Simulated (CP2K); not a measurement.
# A workflow on CdBrCl (SMILES [Cl][Cd][Br])

Aim: a structure relaxation (GFN2-xTB), then molecular dynamics (GFN2-xTB) of CdBrCl. 

Program for the calculation: CP2K 2026.2.

4 further runs of the same task are left out: 1 that didn't finish, 3 set aside as unsound or not needed.

**1. The system as given**

CdBrCl has 3 atoms, charge 0, and is taken as a singlet. SMILES: `[Cl][Cd][Br]`. Geometry: relaxed at PBE0-D4/def2-TZVP. The run starts from this shape.

Bond lengths: Cl1–Cd2 2.269 Å, Cd2–Br3 2.396 Å. Angles: Cl1–Cd2–Br3 180.0°.

**2. A structure relaxation at GFN2-xTB (run 1)**

calc.inp reads:

```
&GLOBAL
  PROJECT calc
  RUN_TYPE GEO_OPT
  PRINT_LEVEL LOW
&END

&MOTION
  &GEO_OPT
    OPTIMIZER BFGS
    MAX_ITER 100
    MAX_FORCE 4.5E-04
    RMS_FORCE 3.0E-04
  &END
  &PRINT
    &TRAJECTORY
      &EACH
        GEO_OPT 1
      &END
    &END
    &FORCES ON
      &EACH
        GEO_OPT 1
      &END
    &END
    &RESTART OFF
    &END
    &RESTART_HISTORY OFF
    &END
  &END
&END

&FORCE_EVAL
  METHOD QUICKSTEP
  &DFT
    &QS
      METHOD XTB
      EPS_DEFAULT 1.0E-10
      &XTB
        GFN_TYPE TBLITE
        &TBLITE
          METHOD GFN2
        &END
        CHECK_ATOMIC_CHARGES F
      &END
    &END
    &POISSON
      PERIODIC NONE
      POISSON_SOLVER ANALYTIC
    &END
    &SCF
      SCF_GUESS ATOMIC
      EPS_SCF 1.0E-06
      MAX_SCF 150
      ADDED_MOS 2
      &DIAGONALIZATION
        ALGORITHM STANDARD
      &END
      &MIXING
        METHOD DIRECT_P_MIXING
        ALPHA 0.4
      &END
      &SMEAR ON
        METHOD FERMI_DIRAC
        ELECTRONIC_TEMPERATURE [K] 300
      &END
    &END
    &PRINT
      &MOMENTS
        PERIODIC F
        REFERENCE COM
        MAX_MOMENT 1
      &END
      &MULLIKEN OFF
      &END
      &HIRSHFELD OFF
      &END
    &END
  &END
  &SUBSYS
    &CELL
      ABC 11 14.5 11
      PERIODIC NONE
    &END
    &COORD
      Cl     0.478000     2.184200     0.491700
      Cd     0.005000     0.018800     0.004600
      Br    -0.493900    -2.267800    -0.509500
    &END
    &TOPOLOGY
      &CENTER_COORDINATES
      &END
    &END
  &END
&END
```

Command:

```
$ OMP_NUM_THREADS=1 cp2k.psmp -i calc.inp -o calc.out
```

The log of the run, shortened:

```text
CP2K| version string:                                       CP2K version 2026.2
[...]
 GLOBAL| Method name                                                        CP2K
[...]
 GLOBAL| Run type                                                        GEO_OPT
[...]
                             - Atoms:                                          3
[...]
                             - Spherical basis functions:                     22
[...]
 Number of electrons:                                                         16
[...]
  *** SCF run converged in    21 steps ***
[...]
 ENERGY| Total FORCE_EVAL ( QS ) energy [hartree]             -9.295287644011932
[...]
 OPT| Step number                                                              0
[...]
 OPT| Total energy [hartree]                                       -9.2952876440
[...]
 OPT| Step number                                                              3
[...]
 OPT| Total energy [hartree]                                       -9.2957679444
[...]
 OPT| Step number                                                              4
[...]
 OPT| Total energy [hartree]                                       -9.2957680361
[...]
 ***                    GEOMETRY OPTIMIZATION COMPLETED                      ***
[...]
  *** SCF run converged in     1 steps ***
[...]
  Fermi energy:                                                -0.31314314407130
[...]
 TB_DIPOLE| Moment [Debye]         -0.17689198      -0.80684974      -0.18179544
 TB_DIPOLE| Derivative [a.u.]       0.00000000       0.00000000       0.00000000
 ENERGY| Total FORCE_EVAL ( QS ) energy [hartree]             -9.295768036141844
[...]
```

Wall time 0.52 s (1 thread of Arm Neoverse N1, shared host); peak memory 0.14 GiB.

The path in brief:

| step | energy from the first frame kept (eV) | largest force (eV/Å) |
| --- | --- | --- |
| 1 | 0.0000 | 0.0680 |
| 2 | -0.0004 | 0.0229 |
| 3 | -0.0005 | 0.0084 |
| 4 | -0.0005 | 0.0018 |
| 5 | -0.0005 | 0.0018 |

After the run. Bond lengths: Cl1–Cd2 2.292 Å, Cd2–Br3 2.452 Å. Angles: Cl1–Cd2–Br3 180.0°.

**3. A short trajectory at GFN2-xTB (NVE dynamics) (run 2)**

molecule.xyz reads:

```xyz
3

Cl     5.992959     9.507941     6.007800
Cd     5.515189     7.321176     5.515846
Br     5.004803     4.981482     4.989854
```

calc.py reads:

```python
import numpy as np
from ase.io import read
from ase.calculators.cp2k import CP2K
from ase import units
from ase.md.verlet import VelocityVerlet
from ase.md.velocitydistribution import MaxwellBoltzmannDistribution, Stationary, ZeroRotation

atoms = read("molecule.xyz")
atoms.set_cell([11.0, 14.5, 11.0])
atoms.center()
cp2k_input = """
&FORCE_EVAL
 METHOD QS
 &DFT
  CHARGE 0
  MULTIPLICITY 1
  &QS
   METHOD XTB
   EPS_DEFAULT 1.0E-10
   &XTB
    GFN_TYPE TBLITE
    &TBLITE
     METHOD GFN2
    &END TBLITE
    CHECK_ATOMIC_CHARGES F
   &END XTB
  &END QS
  &POISSON
   PERIODIC NONE
   POISSON_SOLVER ANALYTIC
  &END POISSON
  &SCF
   SCF_GUESS ATOMIC
   EPS_SCF 1.0E-06
   MAX_SCF 150
   ADDED_MOS 2
   &DIAGONALIZATION
    ALGORITHM STANDARD
   &END DIAGONALIZATION
   &MIXING
    METHOD DIRECT_P_MIXING
    ALPHA 0.4
   &END MIXING
   &SMEAR ON
    METHOD FERMI_DIRAC
    ELECTRONIC_TEMPERATURE [K] 300
   &END SMEAR
  &END SCF
  &PRINT
   &MOMENTS
    PERIODIC F
    REFERENCE COM
    MAX_MOMENT 1
   &END MOMENTS
   &MULLIKEN OFF
   &END MULLIKEN
   &HIRSHFELD OFF
   &END HIRSHFELD
  &END PRINT
 &END DFT
 &SUBSYS
 &END SUBSYS
&END FORCE_EVAL
"""
cp2k = CP2K(command="cp2k.psmp -s", label="qs", inp=cp2k_input, basis_set=None, basis_set_file=None, potential_file=None, pseudo_potential=None, xc=None, cutoff=None, max_scf=None, charge=None, uks=False,
            force_eval_method=None, print_level="LOW", poisson_solver=None, stress_tensor=False)
atoms.calc = cp2k
MaxwellBoltzmannDistribution(atoms, temperature_K=500, rng=np.random.default_rng(5353))
Stationary(atoms)
ZeroRotation(atoms)
dyn = VelocityVerlet(atoms, timestep=0.5 * units.fs, trajectory="md.traj")
def report():
    print(f"{dyn.nsteps:4d} {atoms.get_potential_energy():16.6f} {atoms.get_kinetic_energy():10.6f} {atoms.get_temperature():8.1f}")
dyn.attach(report)
print("step   Epot/eV   Ekin/eV   T/K")
dyn.run(80)
```

Command:

```
$ OMP_NUM_THREADS=1 python calc.py
```

The log of the run, shortened:

```text
calc.py:68: DeprecationWarning: Use thermalize_momenta
  MaxwellBoltzmannDistribution(atoms, temperature_K=500, rng=np.random.default_rng(5353))
step   Epot/eV   Ekin/eV   T/K
   0      -252.950712   0.089547    230.9
   1      -252.950671   0.089505    230.8
   2      -252.950546   0.089381    230.5
   3      -252.950338   0.089173    230.0
   4      -252.950046   0.088880    229.2
   5      -252.949669   0.088504    228.2
   6      -252.949208   0.088042    227.0
   7      -252.948662   0.087496    225.6
   8      -252.948032   0.086866    224.0
   9      -252.947317   0.086152    222.2
  10      -252.946520   0.085354    220.1
  11      -252.945640   0.084475    217.8
  12      -252.944679   0.083514    215.4
  13      -252.943639   0.082474    212.7
  14      -252.942520   0.081355    209.8
  15      -252.941326   0.080161    206.7
  16      -252.940057   0.078892    203.4
  17      -252.938717   0.077552    200.0
  18      -252.937308   0.076143    196.4
  19      -252.935832   0.074668    192.6
  20      -252.934294   0.073130    188.6
  21      -252.932697   0.071533    184.5
  22      -252.931044   0.069880    180.2
  23      -252.929339   0.068175    175.8
  24      -252.927586   0.066423    171.3
  25      -252.925790   0.064627    166.7
  26      -252.923955   0.062793    161.9
[... 41 lines of this table left out ...]
  68      -252.877635   0.016479     42.5
  69      -252.878236   0.017079     44.0
  70      -252.878909   0.017752     45.8
  71      -252.879650   0.018493     47.7
  72      -252.880455   0.019297     49.8
  73      -252.881319   0.020161     52.0
  74      -252.882237   0.021080     54.4
  75      -252.883206   0.022048     56.9
  76      -252.884219   0.023060     59.5
  77      -252.885271   0.024112     62.2
  78      -252.886358   0.025199     65.0
  79      -252.887475   0.026316     67.9
  80      -252.888616   0.027457     70.8
```

qs.out:

```text
CP2K| version string:                                       CP2K version 2026.2
 CP2K| Input file name                                                    qs.inp

 GLOBAL| Basis set file name                                           BASIS_SET
 GLOBAL| Potential file name                                           POTENTIAL
 GLOBAL| Coordinate file name                                      __STD_INPUT__
 GLOBAL| Method name                                                        CP2K
 GLOBAL| Project name                                                         qs
 GLOBAL| Run type                                                   ENERGY_FORCE
 GLOBAL| FFT library                                                       FFTW3
 GLOBAL| Diagonalization library                                       ScaLAPACK
 GLOBAL| Global print level                                                  LOW
 GLOBAL| Total number of message passing processes                             1
 GLOBAL| Number of threads for this process                                    1
 GLOBAL| CPU model name                                                  UNKNOWN

 GENERATE|  Preliminary Number of Bonds generated:                             0
 GENERATE|  Achieved consistency in connectivity generation.

 *** WARNING in qs_kind_types.F:2330 :: Information provided in the input ***
 *** file regarding BASIS for KIND <Cl> will be ignored!                  ***

 *** WARNING in qs_kind_types.F:2330 :: Information provided in the input ***
 *** file regarding BASIS for KIND <Cd> will be ignored!                  ***

 *** WARNING in qs_kind_types.F:2330 :: Information provided in the input ***
 *** file regarding BASIS for KIND <Br> will be ignored!                  ***

                  #####   #####        #     #   #     #       #
                 #     # #     #      #    ##### #     #   # #####  ####
                 #     # #           #       #   ###   #       #   #    #
                 #     #  #####     #        #   #  #  #   #   #   ######
                 #   # #       #   #         #   #   # #   #   #   #
                 #    #  #     #  #          #   #  #  # # #   #    #   #
                  #### #  #####  #           #   ###   ##  #   #     ###

                                   GFN2-xTB
                                 Version 0.0

 TOTAL NUMBERS AND MAXIMUM NUMBERS

  Total number of            - Atomic kinds:                                   3
                             - Atoms:                                          3
                             - Shell sets:                                     8
                             - Shells:                                         8
                             - Primitive Cartesian functions:                 30
                             - Cartesian basis functions:                     24
                             - Spherical basis functions:                     22

  Maximum angular momentum of the orbital basis functions:                     2

[... 59 lines left out ...]
  Core Hamiltonian energy:                                     -9.36222743780750
[... 2 lines left out ...]
  Self-consistent dispersion energy:                           -0.00195437845255
[... 3 lines left out ...]
  Fermi energy:                                                -0.31314317538474
[... 4 lines left out ...]
 TB_DIPOLE| Dipole type                                             non-periodic
[... 2 lines left out ...]
 TB_DIPOLE| Moment [Debye]         -0.17689286      -0.80685218      -0.18179705
[... 27 lines left out ...]
  *** SCF run converged in     9 steps ***
[... 3 lines left out ...]
  Electrostatic energy:                                         0.06347861903614
[... 3 lines left out ...]
  Electronic entropic energy:                                  -0.00000000000000
[... 3 lines left out ...]
  Total energy (extrapolated to T->0):                         -9.29576650634371
[... 3 lines left out ...]
 TB_DIPOLE| Moment [a.u.]          -0.06872854      -0.31525709      -0.07085420
[... 16 lines left out ...]
  Step     Update method      Time    Convergence         Total energy    Change
[... 14 lines left out ...]
  Repulsive potential energy:                                   0.00511655879312
[... 2 lines left out ...]
  Non-self consistent dispersion energy:                       -0.00000024751924
[... 4 lines left out ...]
  Total energy:                                                -9.29576193222550
[... 3 lines left out ...]
 TB_DIPOLE| Ref. Point [Bohr]      10.22648858      12.93715546      10.22165847
[... 2 lines left out ...]
 TB_DIPOLE| Derivative [a.u.]       0.00000000       0.00000000       0.00000000
[... 28 lines left out ...]
  Core Hamiltonian energy:                                     -9.36256612183370
[... 2 lines left out ...]
  Self-consistent dispersion energy:                           -0.00195868822435
[... 3 lines left out ...]
  Fermi energy:                                                -0.31152745415816
[... 4 lines left out ...]
 TB_DIPOLE| Dipole type                                             non-periodic
[... 2 lines left out ...]
 TB_DIPOLE| Moment [Debye]         -0.17030498      -0.79030060      -0.17670667
[... 27 lines left out ...]
  *** SCF run converged in     9 steps ***
[... 3 lines left out ...]
  Electrostatic energy:                                         0.06364484124514
[... 3 lines left out ...]
  Electronic entropic energy:                                  -0.00000000000000
[... 3 lines left out ...]
  Total energy (extrapolated to T->0):                         -9.29574354953649
[... 3 lines left out ...]
 TB_DIPOLE| Moment [a.u.]          -0.06614524      -0.30878711      -0.06886065
[... 16 lines left out ...]
  Step     Update method      Time    Convergence         Total energy    Change
[... 14 lines left out ...]
  Repulsive potential energy:                                   0.00531581286023
[... 2 lines left out ...]
  Non-self consistent dispersion energy:                       -0.00000024306861
[... 4 lines left out ...]
  Total energy:                                                -9.29572970718237
[... 3 lines left out ...]
 TB_DIPOLE| Ref. Point [Bohr]      10.22648848      12.93715523      10.22165839
[... 2 lines left out ...]
 TB_DIPOLE| Derivative [a.u.]       0.00000000       0.00000000       0.00000000
[... 28 lines left out ...]
  Core Hamiltonian energy:                                     -9.36289167151168
[... 2 lines left out ...]
  Self-consistent dispersion energy:                           -0.00196299671605
[... 3 lines left out ...]
  Fermi energy:                                                -0.30990342169188
[... 1 line left out ...]
  Total energy:                                                -9.29571275354701
  Total energy (extrapolated to T->0):                         -9.29571275354701

 TB_DIPOLE| Dipole type                                             non-periodic
 TB_DIPOLE| Ref. Point [Bohr]      10.22648845      12.93715516      10.22165837
 TB_DIPOLE| Moment [a.u.]          -0.06444201      -0.30456569      -0.06755178
 TB_DIPOLE| Moment [Debye]         -0.16379523      -0.77412869      -0.17169949
 TB_DIPOLE| Derivative [a.u.]       0.00000000       0.00000000       0.00000000

 ENERGY| Total FORCE_EVAL ( QS ) energy [hartree]             -9.295712753547013

 Extrapolation method: ASPC

 Number of electrons:                                                         16
 Number of occupied orbitals:                                                  8
 Number of molecular orbitals:                                                22

 Number of orbital functions:                                                 22
 Number of independent orbital functions:                                     22

 SCF WAVEFUNCTION OPTIMIZATION

  Step     Update method      Time    Convergence         Total energy    Change
  ------------------------------------------------------------------------------
     1 TBLite/Diag 0.40E+00    0.0     0.00259381        -9.2956916559 -9.30E+00
     2 TBLite/Diag 0.40E+00    0.0     0.00260290        -9.2956922271 -5.71E-07
     3 TBLite/Diag 0.40E+00    0.0     0.00152198        -9.2956925881 -3.61E-07
     4 TBLite/Diag 0.40E+00    0.0     0.00057523        -9.2956926862 -9.81E-08
     5 TBLite/Diag 0.40E+00    0.0     0.00005974        -9.2956926889 -2.70E-09
     6 TBLite/Diag 0.40E+00    0.0     0.00002966        -9.2956926899 -9.66E-10
     7 TBLite/Diag 0.40E+00    0.0     0.00001817        -9.2956926900 -1.46E-10
     8 TBLite/Diag 0.40E+00    0.0     0.00000121        -9.2956926900 -9.22E-13
     9 TBLite/Diag 0.40E+00    0.0     0.00000006        -9.2956926900 -1.78E-15

  *** SCF run converged in     9 steps ***

  Core Hamiltonian energy:                                     -9.36299705968243
  Repulsive potential energy:                                   0.00545490299168
  Electrostatic energy:                                         0.06381413633302
  Self-consistent dispersion energy:                           -0.00196442952609
  Non-self consistent dispersion energy:                       -0.00000024015269
  Correction for halogen bonding:                               0.00000000000000
  Electronic entropic energy:                                  -0.00000000000000
  Fermi energy:                                                -0.30936138026936

  Total energy:                                                -9.29569269003651
  Total energy (extrapolated to T->0):                         -9.29569269003651

 TB_DIPOLE| Dipole type                                             non-periodic
 TB_DIPOLE| Ref. Point [Bohr]      10.22648842      12.93715508      10.22165835
 TB_DIPOLE| Moment [a.u.]          -0.06359789      -0.30249102      -0.06690529
 TB_DIPOLE| Moment [Debye]         -0.16164970      -0.76885542      -0.17005626
 TB_DIPOLE| Derivative [a.u.]       0.00000000       0.00000000       0.00000000

 ENERGY| Total FORCE_EVAL ( QS ) energy [hartree]             -9.295692690036512

 Extrapolation method: ASPC

 Number of electrons:                                                         16
 Number of occupied orbitals:                                                  8
 Number of molecular orbitals:                                                22

 Number of orbital functions:                                                 22
 Number of independent orbital functions:                                     22

 SCF WAVEFUNCTION OPTIMIZATION

  Step     Update method      Time    Convergence         Total energy    Change
  ------------------------------------------------------------------------------
     1 TBLite/Diag 0.40E+00    0.0     0.00259406        -9.2956684950 -9.30E+00
     2 TBLite/Diag 0.40E+00    0.0     0.00259616        -9.2956690671 -5.72E-07
     3 TBLite/Diag 0.40E+00    0.0     0.00151382        -9.2956694252 -3.58E-07
     4 TBLite/Diag 0.40E+00    0.0     0.00057059        -9.2956695221 -9.70E-08
     5 TBLite/Diag 0.40E+00    0.0     0.00005863        -9.2956695248 -2.62E-09
     6 TBLite/Diag 0.40E+00    0.0     0.00002958        -9.2956695257 -9.58E-10
     7 TBLite/Diag 0.40E+00    0.0     0.00001802        -9.2956695259 -1.43E-10
     8 TBLite/Diag 0.40E+00    0.0     0.00000122        -9.2956695259 -9.09E-13
     9 TBLite/Diag 0.40E+00    0.0     0.00000005        -9.2956695259 -1.78E-15

  *** SCF run converged in     9 steps ***

  Core Hamiltonian energy:                                     -9.36310081643282
  Repulsive potential energy:                                   0.00552629839603
  Electrostatic energy:                                         0.06387109041041
  Self-consistent dispersion energy:                           -0.00196585953436
  Non-self consistent dispersion energy:                       -0.00000023871190
  Correction for halogen bonding:                               0.00000000000000
  Electronic entropic energy:                                  -0.00000000000000
  Fermi energy:                                                -0.30881941671134

  Total energy:                                                -9.29566952587263
  Total energy (extrapolated to T->0):                         -9.29566952587263

 TB_DIPOLE| Dipole type                                             non-periodic
 TB_DIPOLE| Ref. Point [Bohr]      10.22648839      12.93715501      10.22165832
 TB_DIPOLE| Moment [a.u.]          -0.06275958      -0.30044419      -0.06626492
 TB_DIPOLE| Moment [Debye]         -0.15951893      -0.76365288      -0.16842862
 TB_DIPOLE| Derivative [a.u.]       0.00000000       0.00000000       0.00000000

 ENERGY| Total FORCE_EVAL ( Q
```

It took 3.6 s on 1 thread of Arm Neoverse N1, shared host; peak memory 0.14 GiB.

The path in brief:

| step | potential energy change (eV) | largest force (eV/Å) | temperature (K) |
| --- | --- | --- | --- |
| 0 | 0.0000 | 0.0018 | 231 |
| 4 | 0.0007 | 0.0964 | 229 |
| 8 | 0.0027 | 0.1965 | 224 |
| 12 | 0.0060 | 0.2997 | 215 |
| 16 | 0.0107 | 0.4050 | 203 |
| 20 | 0.0164 | 0.5109 | 189 |
| 24 | 0.0231 | 0.6156 | 171 |
| 28 | 0.0305 | 0.7172 | 152 |
| 32 | 0.0383 | 0.8135 | 132 |
| 36 | 0.0461 | 0.9020 | 112 |
| 40 | 0.0536 | 0.9803 | 93 |
| 44 | 0.0603 | 1.0461 | 75 |
| 48 | 0.0661 | 1.0972 | 61 |
| 52 | 0.0705 | 1.1320 | 49 |
| 56 | 0.0735 | 1.1494 | 41 |
| 60 | 0.0748 | 1.1488 | 38 |
| 64 | 0.0747 | 1.1303 | 38 |
| 68 | 0.0731 | 1.0949 | 42 |
| 72 | 0.0703 | 1.0439 | 50 |
| 76 | 0.0665 | 0.9793 | 59 |
| 80 | 0.0621 | 0.9032 | 71 |

**4. Summary of results**

| quantity | value |
| --- | --- |
| run 1, GFN2-xTB: total energy at the end | -9.29577 Eh |
| run 1, GFN2-xTB: dipole moment (from atomic charges alone) | 0.85 D |
| run 2, GFN2-xTB: potential energy of the last frame | -9.29349 Eh |

The dipole (run 1, GFN2-xTB) comes from point charges on the atoms alone, without atomic dipoles, so it is partial. The optimisation (run 1, GFN2-xTB) took 4 steps and changed the energy by -0.013 eV. 
